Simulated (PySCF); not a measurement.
# C2H4BCl2N: runs on many settings, part 2 of 2

PySCF 2.14.0. Atoms count from 0. The steps go on from the part before.

## 4. Shielding tensors: BP86/pcSseg-1

Job settings and geometry (Å):

```
{"job": {"kind": "nmr", "xc": "BP86", "basis": "pcSseg-1", "pop": true, "scf": {"guess": "1e", "max_cycle": 73}}, "charge": 0, "multiplicity": 1}
C     -1.094911     0.635087     0.512215
C      0.041752    -0.305781     0.246341
N      0.177286    -1.286183     1.038470
B      0.993017    -0.011956    -1.001536
Cl     0.743217     1.340014    -2.025184
Cl     2.302069    -1.074618    -1.331791
H     -1.647069     0.302766     1.385653
H     -1.754869     0.670787    -0.352252
H     -0.711349     1.640105     0.676538
H      0.959740    -1.905566     0.829018
```

With the program's defaults for keys left out, this is: GIAO BP86/pcSseg-1 NMR shielding, non-relativistic, gas phase.

Log:

```text
final grid: 89600 points
cycle   1  E = -671.9202104094  dE =  2.618e+02  |g| = 2.453e+01  |ddm| = 1.112e+02
cycle   2  E = -824.7829235291  dE = -1.529e+02  |g| = 3.105e+01  |ddm| = 1.112e+02
cycle   3  E = -983.4103481114  dE = -1.586e+02  |g| = 1.689e+01  |ddm| = 1.469e+01
cycle   4  E = -1018.9616799915  dE = -3.555e+01  |g| = 1.102e+01  |ddm| = 1.701e+01
cycle   5  E = -988.8774805411  dE =  3.008e+01  |g| = 1.211e+01  |ddm| = 2.168e+01
cycle   6  E = -1070.6726643374  dE = -8.180e+01  |g| = 5.269e+00  |ddm| = 1.719e+01
cycle   7  E = -1056.7902857942  dE =  1.388e+01  |g| = 8.686e+00  |ddm| = 1.357e+01
cycle   8  E = -1074.2154099120  dE = -1.743e+01  |g| = 3.605e+00  |ddm| = 1.014e+01
cycle   9  E = -1076.7053873099  dE = -2.490e+00  |g| = 2.673e+00  |ddm| = 1.202e+01
cycle  10  E = -1078.4291141402  dE = -1.724e+00  |g| = 1.035e+00  |ddm| = 3.193e+00
cycle  11  E = -1078.6810141614  dE = -2.519e-01  |g| = 3.781e-01  |ddm| = 1.131e+00
cycle  12  E = -1078.6919466586  dE = -1.093e-02  |g| = 3.377e-01  |ddm| = 6.970e-01
cycle  13  E = -1078.7169906651  dE = -2.504e-02  |g| = 1.410e-01  |ddm| = 4.022e-01
cycle  14  E = -1078.7217071296  dE = -4.716e-03  |g| = 3.768e-02  |ddm| = 1.523e-01
cycle  15  E = -1078.7220225899  dE = -3.155e-04  |g| = 8.402e-03  |ddm| = 3.599e-02
cycle  16  E = -1078.7220429192  dE = -2.033e-05  |g| = 1.562e-03  |ddm| = 9.788e-03
cycle  17  E = -1078.7220434923  dE = -5.731e-07  |g| = 4.664e-04  |ddm| = 2.286e-03
cycle  18  E = -1078.7220435471  dE = -5.481e-08  |g| = 2.164e-04  |ddm| = 8.578e-04
cycle  19  E = -1078.7220435573  dE = -1.027e-08  |g| = 7.723e-05  |ddm| = 2.220e-04
cycle  20  E = -1078.7220435590  dE = -1.679e-09  |g| = 4.741e-06  |ddm| = 7.547e-05
cycle  21  E = -1078.7220435590  dE = -8.640e-12  |g| = 1.713e-06  |ddm| = 7.996e-06
converged SCF energy = -1078.7220435590

GIAO shielding tensors (ppm)
atom      isotropic    diamagn.    paramagn.     s11        s22        s33       span
  0 C      149.276     248.929     -99.653    133.487    134.479    179.864     46.377
  1 C       -4.047     253.502    -257.550   -102.163    -38.022    128.044    230.207
  2 N     -157.108     321.229    -478.337   -564.921   -130.888    224.484    789.406
  3 B       50.178     193.179    -143.000     19.748     52.910     77.876     58.128
  4 Cl     652.761    1147.971    -495.210    350.482    691.030    916.771    566.289
  5 Cl     666.933    1148.028    -481.095    353.330    674.654    972.814    619.484
  6 H       29.237      29.553      -0.316     25.950     27.453     34.308      8.358
  7 H       29.117      29.719      -0.603     25.492     29.846     32.013      6.521
  8 H       29.118      29.714      -0.595     25.500     29.825     32.029      6.529
  9 H       18.265      32.522     -14.257      5.225     22.371     27.197     21.972
```

Run time: 16 s. Hardware: 1 thread, shared host.

Despite a poor start guess, the SCF converged in 21 cycles.

In short: δ C1 186.4, C0 33.0, N2 422.5, B3 44.5, H9 13.44, H6 2.55 ppm (means over like atoms).

## 5. J couplings: X3LYP/pcSseg-1

The job, as its differences from that of step 4:

```diff
@@ -1,2 +1,2 @@
-{"job": {"kind": "nmr", "xc": "BP86", "basis": "pcSseg-1", "pop": true, "scf": {"guess": "1e", "max_cycle": 73}}, "charge": 0, "multiplicity": 1}
+{"job": {"kind": "j", "xc": "X3LYP", "basis": "pcSseg-1", "scf": {"conv": 0.1, "max_cycle": 76}}, "charge": 0, "multiplicity": 1}
 C     -1.094911     0.635087     0.512215
```

With the program's defaults for keys left out, this is: X3LYP/pcSseg-1 indirect spin-spin coupling, non-relativistic, gas phase.

Log:

```text
final grid: 89600 points
cycle   1  E = -1078.4391786686  dE =  7.419e-01  |g| = 4.643e-01  |ddm| = 2.880e+00
cycle   2  E = -1078.3481174319  dE =  9.106e-02  |g| = 7.856e-01  |ddm| = 1.187e+00
cycle   3  E = -1078.4895664337  dE = -1.414e-01  |g| = 1.395e-01  |ddm| = 7.840e-01
cycle   4  E = -1078.4939090269  dE = -4.343e-03  |g| = 4.162e-02  |ddm| = 1.325e-01
converged SCF energy = -1078.4939090269

Indirect spin-spin couplings (Hz)
  i      j    bonds     total        FC       PSO       DSO        SD
  0 C    1 C    1     56.121    57.542    -1.656     0.235         -
  0 C    2 N    2     -9.935   -10.483     0.560     0.015    -0.027
  0 C    3 B    2     10.155    10.045     0.084     0.060    -0.033
  0 C    6 H    1    148.312   146.524     1.093     0.695         -
  0 C    7 H    1    140.212   138.030     1.449     0.733         -
  0 C    8 H    1    140.201   138.019     1.449     0.733         -
  0 C    9 H    3     16.286    16.482     0.430    -0.626         -
  1 C    2 N    1    -16.100   -24.210     9.830    -0.068    -1.651
  1 C    3 B    1     85.302    85.212    -0.878     0.416     0.552
  1 C    6 H    2     -4.934    -4.536    -0.315    -0.084         -
  1 C    7 H    2     -6.390    -6.327    -0.079     0.016         -
  1 C    8 H    2     -6.428    -6.367    -0.077     0.016         -
  1 C    9 H    2     -7.306    -3.652    -3.099    -0.554         -
  2 N    3 B    2     -1.193     1.852    -2.025    -0.000    -1.020
  2 N    6 H    3     -2.235    -2.672     0.464    -0.048     0.021
  2 N    7 H    3     -4.355    -4.699     0.172     0.161     0.011
  2 N    8 H    3     -4.345    -4.686     0.172     0.160     0.010
  2 N    9 H    1    -55.509   -55.829     0.552    -0.271     0.039
  3 B    6 H    3      6.914     6.741     0.509    -0.358     0.022
  3 B    7 H    3      0.675     0.549    -0.076     0.225    -0.023
  3 B    8 H    3      0.665     0.540    -0.075     0.223    -0.024
  3 B    9 H    3     11.301    10.510     0.388     0.325     0.079
  6 H    7 H    2    -11.698   -11.647     2.564    -2.615         -
  6 H    8 H    2    -11.732   -11.680     2.563    -2.614         -
  6 H    9 H    4     -0.554    -0.138     1.763    -2.178         -
  7 H    8 H    2    -16.763   -16.898     2.425    -2.289         -
  7 H    9 H    4     -2.180    -1.819     1.627    -1.989         -
  8 H    9 H    4     -2.210    -1.849     1.627    -1.988         -
```

Wall time 9.2 s (1 thread, shared host).

It converged, yet the result is unsound: the SCF threshold of 0.1 Eh is far too loose. Its HOMO lies at -7.27 eV, against -5.90 eV in step 2 (revPBE/6-311G**), a different level, so the two don't compare directly.

## 6. NMR shieldings: PBE0/pcSseg-1

The job, as its differences from that of step 5:

```diff
@@ -1,2 +1,2 @@
-{"job": {"kind": "j", "xc": "X3LYP", "basis": "pcSseg-1", "scf": {"conv": 0.1, "max_cycle": 76}}, "charge": 0, "multiplicity": 1}
+{"job": {"kind": "nmr", "xc": "PBE0", "basis": "pcSseg-1", "pop": true, "scf": {"guess": "vsap", "conv": 1e-07}}, "charge": 0, "multiplicity": 1}
 C     -1.094911     0.635087     0.512215
```

With the program's defaults for keys left out, this is: GIAO PBE0/pcSseg-1 NMR shielding, non-relativistic, gas phase.

Log:

```text
final grid: 89600 points
cycle   1  E = -1072.1174930822  dE =  3.935e+00  |g| = 3.921e+00  |ddm| = 1.976e+01
cycle   2  E = -1047.0006152045  dE =  2.512e+01  |g| = 9.773e+00  |ddm| = 2.106e+01
cycle   3  E = -1076.4121959202  dE = -2.941e+01  |g| = 2.594e+00  |ddm| = 8.063e+00
cycle   4  E = -1077.6730876359  dE = -1.261e+00  |g| = 1.360e+00  |ddm| = 3.092e+00
cycle   5  E = -1078.0454455467  dE = -3.724e-01  |g| = 6.196e-01  |ddm| = 1.437e+00
cycle   6  E = -1078.1206648346  dE = -7.522e-02  |g| = 2.519e-01  |ddm| = 5.660e-01
cycle   7  E = -1078.1359974159  dE = -1.533e-02  |g| = 4.860e-02  |ddm| = 2.311e-01
cycle   8  E = -1078.1365681526  dE = -5.707e-04  |g| = 1.336e-02  |ddm| = 5.488e-02
cycle   9  E = -1078.1366000434  dE = -3.189e-05  |g| = 2.059e-03  |ddm| = 1.297e-02
cycle  10  E = -1078.1366009605  dE = -9.172e-07  |g| = 7.642e-04  |ddm| = 2.447e-03
cycle  11  E = -1078.1366010955  dE = -1.350e-07  |g| = 1.646e-04  |ddm| = 7.218e-04
cycle  12  E = -1078.1366011025  dE = -7.022e-09  |g| = 3.094e-05  |ddm| = 1.755e-04
converged SCF energy = -1078.1366011025

GIAO shielding tensors (ppm)
atom      isotropic    diamagn.    paramagn.     s11        s22        s33       span
  0 C      155.121     248.391     -93.269    140.331    140.794    184.239     43.908
  1 C       -0.105     253.607    -253.712   -107.249    -28.938    135.873    243.122
  2 N     -160.963     321.351    -482.314   -577.944   -139.023    234.078    812.022
  3 B       53.035     191.985    -138.950     23.197     52.414     83.494     60.297
  4 Cl     690.042    1147.704    -457.662    389.028    741.756    939.342    550.314
  5 Cl     703.192    1147.801    -444.609    390.729    729.910    988.938    598.209
  6 H       29.149      29.388      -0.239     25.468     27.339     34.640      9.172
  7 H       29.172      29.511      -0.339     25.359     29.783     32.373      7.014
  8 H       29.173      29.505      -0.332     25.368     29.761     32.390      7.022
  9 H       18.245      32.396     -14.151      5.178     21.997     27.561     22.383
```

Wall time 9.8 s (1 thread, shared host).

Key values: δ C1 187.0, C0 31.8, N2 428.7, B3 47.0, H9 13.47, H6 2.55 ppm (means over like atoms).

## 7. Comparing the runs: NMR shifts

Shifts (ppm), means over like atoms, with basis size and wall time:

```
             run     C1    C0     H9    H6     N2  functions   time
LDA/ANO-RCC-VDZP  188.4  31.4  13.96  2.46  426.6        112   31 s
   BP86/pcSseg-1  186.4  33.0  13.44  2.55  422.5        136   16 s
   PBE0/pcSseg-1  187.0  31.8  13.47  2.55  428.7        136  9.8 s
```

## 8. Results

The summary covers parts 1 to 2.

| quantity | value |
| --- | --- |
| largest coupling of the table (revPBE/6-311G**) | 1J(C,H) C0–H6, 114.5 Hz |
| 13C shifts against TMS (LDA/ANO-RCC-VDZP) | 188.4, 31.4 ppm |
| 1H shifts against TMS (LDA/ANO-RCC-VDZP, means over atoms taken as alike) | 13.96, 2.46 ppm |
| 15N shifts against NH3 (LDA/ANO-RCC-VDZP) | 426.6 ppm |
| shieldings of B, Cl (LDA/ANO-RCC-VDZP, a mean where the table joins atoms) | B3 50.3, Cl4 695.2 ppm |
| surface potential, least and greatest | -1.49 V and 1.19 V |
| range of the shift of N2 | 422.5 to 428.7 ppm |
| property runs in this session | 5, of which 0 failed and 1 gave unsound results |

What this shows: Single values in the summary come from the first run of each kind that ended normally (revPBE/6-311G**; LDA/ANO-RCC-VDZP), which need not be the best level. Of the pairs tabulated at revPBE/6-311G**, C0–H6 (mean over like pairs) couples most strongly (114.5 Hz; Fermi contact 112.6 Hz). Couplings across rotatable bonds belong to this one conformer; where others are populated, the observed values are averages. At LDA/ANO-RCC-VDZP: The widest tensor belongs to N2: span 777 ppm, with a paramagnetic part of -462 ppm. By nearest atom (LDA/ANO-RCC-VDZP), the HOMO sits on N2 60 %; H9 10 % and the LUMO on B3 42 %; N2 20 %. Among the atoms with a shift in every run: Across the 3 runs the shift of N2 moves most, between 422.5 (BP86/pcSseg-1) and 428.7 ppm (PBE0/pcSseg-1). Part of that comes from the computed reference. Couplings from bases without tight functions are rough.
